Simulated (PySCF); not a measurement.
# 2-methyl-4-pentenal: a tour of settings, part 2 of 2

PySCF 2.14.0. Atoms count from 0. Earlier steps stand in the parts before.

**6. NMR shieldings: HSE06/pcSseg-1 in water**

The job: settings as JSON, then the geometry in Å.

```
{"job": {"kind": "nmr", "xc": "HSE06", "basis": "pcSseg-1", "solvent": "water", "pop": true}, "charge": 0, "multiplicity": 1}
C      2.632051     0.614928    -0.053402
C      1.685058    -0.067288    -0.669334
C      0.483600    -0.650268     0.003415
C     -0.835971    -0.124994    -0.592647
C     -2.046080    -0.888886    -0.066016
C     -0.962189     1.352539    -0.325037
O     -1.944329     1.911378     0.073245
H      2.593759     0.806888     1.006423
H      3.485908     1.008245    -0.577670
H      1.748697    -0.244340    -1.735924
H      0.510142    -0.436296     1.073676
H      0.500582    -1.736393    -0.124702
H     -0.784490    -0.229526    -1.685084
H     -2.960348    -0.455075    -0.462986
H     -1.998220    -1.935868    -0.355096
H     -2.085284    -0.825185     1.018918
H     -0.029885     1.912168    -0.541277
```

Level: GIAO HSE06/pcSseg-1 NMR shielding, non-relativistic, IEF-PCM water.

Standard output:

```text
coarse grid: 13808 points
cycle   1  E = -309.2973899117  dE =  7.817e-01  |g| = 7.805e-01  |ddm| = 3.556e+00
cycle   2  E = -309.0167724470  dE =  2.806e-01  |g| = 1.436e+00  |ddm| = 1.769e+00
cycle   3  E = -309.4143692103  dE = -3.976e-01  |g| = 1.836e-01  |ddm| = 1.344e+00
cycle   4  E = -309.4220738923  dE = -7.705e-03  |g| = 4.300e-02  |ddm| = 1.826e-01
cycle   5  E = -309.4224951467  dE = -4.213e-04  |g| = 1.163e-02  |ddm| = 4.313e-02
cycle   6  E = -309.4225234796  dE = -2.833e-05  |g| = 4.347e-03  |ddm| = 1.140e-02
cycle   7  E = -309.4225278252  dE = -4.346e-06  |g| = 1.335e-03  |ddm| = 3.768e-03
final grid: 132176 points
cycle   8  E = -309.4783973508  dE = -5.270e-05  |g| = 7.446e-03  |ddm| = 3.802e-02
cycle   9  E = -309.4783863948  dE =  1.096e-05  |g| = 1.034e-02  |ddm| = 1.427e-02
cycle  10  E = -309.4784106490  dE = -2.425e-05  |g| = 2.145e-03  |ddm| = 9.028e-03
cycle  11  E = -309.4784115256  dE = -8.766e-07  |g| = 1.954e-04  |ddm| = 1.518e-03
cycle  12  E = -309.4784115296  dE = -3.983e-09  |g| = 1.288e-04  |ddm| = 2.150e-04
cycle  13  E = -309.4784115335  dE = -3.885e-09  |g| = 3.315e-05  |ddm| = 1.095e-04
cycle  14  E = -309.4784115337  dE = -2.567e-10  |g| = 8.899e-06  |ddm| = 3.184e-05
converged SCF energy = -309.4784115337

GIAO shielding tensors (ppm)
atom      isotropic    diamagn.    paramagn.     s11        s22        s33       span
  0 C       61.751     254.153    -192.403    -51.921     79.440    157.732    209.653
  1 C       38.243     256.732    -218.490    -82.284     43.145    153.866    236.150
  2 C      143.984     249.346    -105.362    122.950    140.071    168.932     45.982
  3 C      138.080     253.391    -115.311    115.088    144.980    154.172     39.084
  4 C      171.490     246.442     -74.953    163.529    166.449    184.492     20.963
  5 C      -32.479     250.718    -283.197   -127.150    -67.535     97.249    224.398
  6 O     -305.012     399.417    -704.430   -915.746   -395.464    396.174   1311.920
  7 H       26.106      31.633      -5.527     22.679     25.524     30.114      7.435
  8 H       26.108      28.513      -2.405     23.102     25.269     29.953      6.851
  9 H       25.109      31.557      -6.448     23.027     24.191     28.108      5.081
 10 H       29.532      33.397      -3.865     25.794     29.739     33.063      7.269
 11 H       28.949      31.912      -2.963     24.426     29.412     33.010      8.585
 12 H       29.284      32.499      -3.216     24.561     29.843     33.447      8.886
 13 H       30.184      29.586       0.598     25.905     27.702     36.947     11.042
 14 H       30.726      29.663       1.063     26.317     29.032     36.828     10.511
 15 H       31.048      30.670       0.378     27.296     28.960     36.889      9.593
 16 H       21.445      30.567      -9.122     18.361     20.334     25.640      7.278
```

Run time: 56 s. Hardware: 1 thread of Arm Neoverse N1, shared host; peak memory 1 GiB.

Shifts follow as δ = σ(reference) − σ, with reference shieldings (ppm) from runs at the same level and on the same kind of geometry: 1H TMS 31.69, 13C TMS 187.2. The references are single molecules in the same continuum. Atoms listed in one row are averaged.

| atoms | environment | σ (ppm) | δ (ppm) |
| --- | --- | --- | --- |
| C5 | aldehyde carbonyl carbon | -32.5 | 219.7 |
| C1 | alkene CH | 38.2 | 149.0 |
| C0 | terminal =CH2 carbon | 61.8 | 125.4 |
| C3 | sp3 CH α to a carbonyl | 138.1 | 49.1 |
| C2 | allylic sp3 CH2 | 144.0 | 43.2 |
| C4 | methyl carbon | 171.5 | 15.7 |
| H16 | hydrogen on an aldehyde carbonyl carbon | 21.44 | 10.25 |
| H9 | hydrogen on an alkene CH | 25.11 | 6.58 |
| H7 | hydrogen on a terminal =CH2 carbon | 26.11 | 5.59 |
| H8 | hydrogen on a terminal =CH2 carbon | 26.11 | 5.58 |
| H11 | hydrogen on an allylic sp3 CH2 | 28.95 | 2.74 |
| H12 | hydrogen on an sp3 CH α to a carbonyl | 29.28 | 2.41 |
| H10 | hydrogen on an allylic sp3 CH2 | 29.53 | 2.16 |
| H13, H14, H15 | hydrogen on a methyl carbon | 30.65 | 1.04 |
| O6 | aldehyde oxygen | -305.0 | – |

The run also stored atomic charges by several schemes (e):

| atoms | Mulliken | IAO | Hirshfeld | ESP fit |
| --- | --- | --- | --- | --- |
| C0 | -0.15 | -0.33 | -0.11 | -0.47 |
| C1 | -0.27 | -0.14 | -0.03 | -0.14 |
| C2 | -0.13 | -0.26 | -0.06 | -0.17 |
| C3 | -0.43 | -0.15 | -0.02 | 0.36 |
| C4 | -0.20 | -0.42 | -0.12 | -0.53 |
| C5 | 0.33 | 0.28 | 0.14 | 0.38 |
| O6 | -0.41 | -0.44 | -0.26 | -0.51 |

Mayer bond orders: C0–C1 1.97, C1–C2 1.03, C2–C3 0.99, C3–C4 1.04, C3–C5 0.95, C5–O6 2.00.

**7. Comparing the runs: electronic excitations**

Excitations and ground-state properties, with basis size and wall time:

| run | lowest singlet (eV) | brightest (eV) | f | gap (eV) | α (Å³) | μ (D) | functions | time |
| --- | --- | --- | --- | --- | --- | --- | --- | --- |
| PBE0/def2-SVPD | 4.18 | 6.32 | 0.042 | 6.35 | 11.18 | 2.88 | 223 | 92 s |
| B97-2/def2-SVPD in tetrahydrofuran | 4.33 | 6.51 | 0.064 | 6.04 | 14.18 | 3.56 | 223 | 98 s |

**8. Summary of results**

What follows sums up all 2 parts.

| quantity | value |
| --- | --- |
| lowest singlet (PBE0/def2-SVPD) | 4.18 eV (296 nm), f = 0.001 |
| brightest single state of those computed | state 3, 6.32 eV, f = 0.042 |
| 13C shifts against TMS (HSE06/pcSseg-1, water) | 219.7, 149.0, 125.4, 49.1, 43.2, 15.7 ppm |
| 1H shifts against TMS (HSE06/pcSseg-1, water, means over atoms taken as alike) | 10.25, 6.58, 5.59, 5.58, 2.74, 2.41, 2.16, 1.04 ppm |
| shieldings of O (HSE06/pcSseg-1, water) | O6 -305.0 ppm |
| range of the lowest singlet | 4.18 to 4.33 eV |
| property runs in this session | 5, of which 0 failed and 2 gave unsound results |

What this shows: Single values in the summary come from the first run of each kind that ended normally (HSE06/pcSseg-1; PBE0/def2-SVPD), which need not be the best level. The lowest singlet, at 4.18 eV, is HOMO→LUMO 0.87, HOMO−1→LUMO 0.08 and is dark; of the 3 states computed, the strongest absorption comes from state 3 at 6.32 eV (the last computed, so partners may be missing). C5 (aldehyde carbonyl carbon) lies farthest downfield among carbon, at 219.7 ppm; the double bond to the heteroatom, with no lone-pair donor beside it, deshields it most. The most deshielded hydrogen is H16 (hydrogen on an aldehyde carbonyl carbon), at 10.25 ppm: deshielded by the polar, anisotropic C=O bond. At HSE06/pcSseg-1: Shielding is most anisotropic at O6 (span 1312 ppm, paramagnetic term -704 ppm). The lowest singlet runs from 4.18 eV (PBE0/def2-SVPD) to 4.33 eV (B97-2/def2-SVPD in tetrahydrofuran), while the orbital gap spans 6.04 to 6.35 eV. The lowest state need not be the same one in every run. The runs solved for a few states only, so the brightest column depends on that window.
